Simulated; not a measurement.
# Cs2OsC2: the cost of one run

Computed with an electronic-structure code (DFT PBE, scalar-relativistic, plane waves, PAW, unless a step's input says otherwise).

2 further runs of the same task are left out: 2 that didn't finish.

**1. The structure to begin with**

Symmetry: P-3m1, No. 164, trigonal system. The conventional cell has a = 5.630 Å, b = 5.630 Å, c = 5.229 Å, α = 90.00°, β = 90.00°, γ = 120.00°. Around Cs (site symmetry 3m) lie 6 C at 3.30 to 3.74 Å and 3 Pt at 3.54 Å. Around Pt (site symmetry -3m) lie 2 C at 1.98 Å. Around C (site symmetry 3m) lie 1 C at 1.26 Å.

Coordinates:

```
CELL_PARAMETERS angstrom
5.63010 0.00000 0.00000
-2.81505 4.87581 0.00000
0.00000 0.00000 5.22940
ATOMIC_POSITIONS crystal
Cs 0.33333 0.66667 0.26830
Cs 0.66667 0.33333 0.73170
Pt 0.00000 0.00000 0.00000
C 0.00000 0.00000 0.37950
C 0.00000 0.00000 0.62050
```

The structure comes from the Crystallography Open Database.

**2. Substitution of an element, cell strained: Pt → Os, first probe**

The change: Os takes all sites of Pt, and lengths are scaled by 1.006 as a first guess of the size; strain xx, yy, zz, yz, xz, xy = -1.1, -1.1, -1.1, +0.0, +0.0, +0.0 %.

Input file input.yaml:

```yaml
crystal:
  lattice:
    - [5.6036876789, 0.0, 0.0]
    - [-2.8018438395, 4.8529358848, 0.0]
    - [0.0, 0.0, 5.2048673212]
  atoms:
    - { symbol: Cs, position: [0.3333333333, 0.6666666667, 0.2683] }
    - { symbol: Cs, position: [0.6666666667, 0.3333333333, 0.7317] }
    - { symbol: Os, position: [0.0, 0.0, 0.0] }
    - { symbol: C, position: [0.0, 0.0, 0.3795] }
    - { symbol: C, position: [0.0, 0.0, 0.6205] }
basis:
  ecutwfc: 420
kpoints:
  mp_grid: { grid: [6, 6, 4] }
hamiltonian:
  xc: pbe
scf:
  occupations: { method: gaussian, width: 0.1 }
output:
  forces: true
  stress: true
  eigenvalues: true
```

Run with:

```
> dft run input.yaml --threads 1 --pin off --max-ram 1331MiB --backend cpu --events-out ev --progress --plain --runs-dir out
```

What time and memory should one allow on 1 thread of an Arm CPU, shared host?

About 7.5 s, with a peak of 0.42 GiB.
